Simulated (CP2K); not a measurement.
# CH2ClNSi (SMILES Cl[SiH]1C=N1) at AM1

What is the vertical ionisation energy of CH2ClNSi at AM1? 

The calculation is run with CP2K 2026.2.

3 further runs of the same task are left out: 1 that didn't finish, 2 set aside as unsound or not needed.

### 1 Starting point

CH2ClNSi: 6 atoms, total charge 0, spin state singlet. As SMILES, `Cl[SiH]1C=N1`. The coordinates come from a GFN2-xTB relaxation.

Bond lengths: Cl1–Si2 2.003 Å, Si2–C3 1.827 Å, Si2–N4 1.797 Å, C3–N4 1.289 Å, Si2–H5 1.435 Å, C3–H6 1.075 Å. Angles: Cl1–Si2–C3 120.3°, Cl1–Si2–N4 118.6°, C3–Si2–N4 41.7°, Si2–C3–N4 67.9°, Si2–N4–C3 70.4°, Cl1–Si2–H5 116.8°, C3–Si2–H5 119.6°, N4–Si2–H5 118.6°, Si2–C3–H6 163.4°, N4–C3–H6 128.5°.

### 2 The energy at AM1

Input file molecule.xyz:

```xyz
6

Cl    -0.407340    -2.061040    -1.148430
Si     0.030270    -0.157010    -0.707420
C      0.169760     0.376040     1.034280
N     -0.969100     0.692890     0.520290
H      0.659110     0.617800    -1.738640
H      0.517300     0.531320     2.039920
```

Input file calc.inp:

```
&global
  project_name calc
  run_type ENERGY
  print_level MEDIUM
&end global

&force_eval
  method QS
  &dft
    &qs
      method AM1
      eps_default 1.0E-10
      &se
        &coulomb
          cutoff [angstrom] 50
          rc_range [angstrom] 0
        &end coulomb
        &exchange
          cutoff [angstrom] 50
          rc_range [angstrom] 0
        &end exchange
      &end se
    &end qs
    &poisson
      periodic NONE
      poisson_solver ANALYTIC
    &end poisson
    &scf
      scf_guess ATOMIC
      eps_scf 1.0E-07
      max_scf 50
      &ot
        minimizer DIIS
        preconditioner FULL_ALL
      &end ot
      &outer_scf
        eps_scf 1.0E-07
        max_scf 5
      &end outer_scf
    &end scf
    &print
      &moments
        periodic F
        reference COM
        max_moment 1
      &end moments
      &mo_cubes
        nlumo 1
        nhomo -1
        write_cube F
      &end mo_cubes
      &hirshfeld OFF
      &end hirshfeld
    &end print
  &end dft
  &subsys
    &cell
      abc 13.6 14.8 15.8
      periodic NONE
    &end cell
    &topology
      coord_file_name molecule.xyz
      coord_file_format XYZ
      &center_coordinates
      &end center_coordinates
    &end topology
  &end subsys
&end force_eval
```

Command:

```bash
$ OMP_NUM_THREADS=1 cp2k.psmp -i calc.inp > calc.out 2>&1
```

Output (excerpt; [...] marks lines left out):

```text
CP2K| version string:                                       CP2K version 2026.2
[...]
 GLOBAL| Method name                                                        CP2K
[...]
 GLOBAL| Run type                                                         ENERGY
[...]
                             - Atoms:                                          6
[...]
                             - Spherical basis functions:                     18
[...]
 Number of electrons:                                                         22
[...]
     1 OT DIIS     0.15E+00    0.0     0.52523810       -25.7931596416 -2.58E+01
[...]
    11 OT DIIS     0.15E+00    0.0     0.00000007       -30.1035458589 -2.65E-12
  *** SCF run converged in    11 steps ***
  Core-core repulsion energy [eV]:                           1081.31449415706106
  Core Hamiltonian energy [eV]:                             -1324.40712019422540
  Two-electron integral energy [eV]:                        -1152.13303154552636
  Electronic energy [eV]:                                   -1900.47363596698847
  Total energy [eV]:                                         -819.15914180992763
  Atomic reference energy [eV]:                               820.00327150570467
  Heat of formation [kcal/mol]:                                19.46609476808910
[...]
 SE_DIPOLE| Moment [Debye]         -2.12081052      -0.40404701      -0.12847489
 SE_DIPOLE| Derivative [a.u.]       0.00000000       0.00000000       0.00000000
 *** WARNING in qs_scf_post_se.F:140 :: Printing of MO cube files not ***
 *** implemented for Semi-Empirical method.                           ***
 ENERGY| Total FORCE_EVAL ( QS ) energy [hartree]            -30.103545858898311
[...]
```

Wall time 0.7 s (1 thread of Arm Neoverse V1, shared host).

### 3 The doublet cation, same level

molecule.xyz is that of step 2.

Input file gas.inp:

```
&GLOBAL
    PROJECT_NAME gas
    RUN_TYPE ENERGY
    PRINT_LEVEL MEDIUM
&END

&FORCE_EVAL
    METHOD QS
    &DFT
        CHARGE 1
        MULTIPLICITY 2
        UKS T
        &QS
            METHOD AM1
            EPS_DEFAULT 1.0E-10
            &SE
                &COULOMB
                    CUTOFF [angstrom] 50
                    RC_RANGE [angstrom] 0
                &END
                &EXCHANGE
                    CUTOFF [angstrom] 50
                    RC_RANGE [angstrom] 0
                &END
            &END
        &END
        # no periodic images
        &POISSON
            PERIODIC NONE
            POISSON_SOLVER ANALYTIC
        &END
        # SCF settings
        &SCF
            SCF_GUESS ATOMIC
            EPS_SCF 1.0E-07
            MAX_SCF 150
            ADDED_MOS 2
            &DIAGONALIZATION
                ALGORITHM STANDARD
            &END
            &MIXING
                METHOD DIRECT_P_MIXING
                ALPHA 0.4
            &END
        &END
        # extra output
        &PRINT
            &MOMENTS
                PERIODIC F
                REFERENCE COM
                MAX_MOMENT 1
            &END
            &MO ON
                ENERGIES T
                OCCUPATION_NUMBERS T
                NDIGITS 6
                &EACH
                    QS_SCF 0
                &END
                ADD_LAST NUMERIC
            &END
            &HIRSHFELD OFF
            &END
        &END
    &END
    &SUBSYS
        &CELL
            ABC 13.6 14.8 15.8
            PERIODIC NONE
        &END
        &TOPOLOGY
            COORD_FILE_NAME molecule.xyz
            COORD_FILE_FORMAT XYZ
            &CENTER_COORDINATES
            &END
        &END
    &END
&END
```

Command:

```bash
$ OMP_NUM_THREADS=1 cp2k.psmp gas.inp > gas.out
```

Output (excerpt; [...] marks lines left out):

```text
CP2K| version string:                                       CP2K version 2026.2
[...]
 GLOBAL| Method name                                                        CP2K
[...]
 GLOBAL| Run type                                                         ENERGY
[...]
                             - Atoms:                                          6
[...]
                             - Spherical basis functions:                     18
[...]
 Number of electrons:                                                         11
[...]
     1 P_Mix/Diag. 0.40E+00    0.0     0.37394848       -25.3425865033 -2.53E+01
[...]
    36 DIIS/Diag.  0.66E-07    0.0     0.00000009       -29.7717069789 -9.95E-14
  *** SCF run converged in    36 steps ***
  Core-core repulsion energy [eV]:                           1081.31449415706106
  Core Hamiltonian energy [eV]:                             -1284.59725475123469
  Two-electron integral energy [eV]:                        -1213.69317214976149
  Electronic energy [eV]:                                   -1891.44384082611555
  Total energy [eV]:                                         -810.12934666905448
  Atomic reference energy [eV]:                               820.00327150570467
  Heat of formation [kcal/mol]:                               227.69813402462998
[...]
 SE_DIPOLE| Moment [Debye]         -2.18496886      -3.17694923      -1.58345707
 SE_DIPOLE| Derivative [a.u.]       0.00000000       0.00000000       0.00000000
 ENERGY| Total FORCE_EVAL ( QS ) energy [hartree]            -29.771706978947428
[...]
```

Wall time 0.32 s (1 thread of Arm Neoverse V1, shared host).

### 4 Summary of results

At AM1:

```
                                          quantity           value
                    singlet CH2ClNSi: total energy    -30.10355 Eh
                   singlet CH2ClNSi: dipole moment          2.16 D
               singlet CH2ClNSi: heat of formation   19.5 kcal/mol
                      doublet cation: total energy    -29.77171 Eh
doublet cation: HOMO energy (highest over α and β)       -16.85 eV
 doublet cation: LUMO energy (lowest over α and β)        -8.60 eV
                 doublet cation: heat of formation  227.7 kcal/mol
vertical ionisation energy (to the doublet cation)        9.030 eV
```

In words: The vertical ionisation energy comes to 9.03 eV (208 kcal/mol).
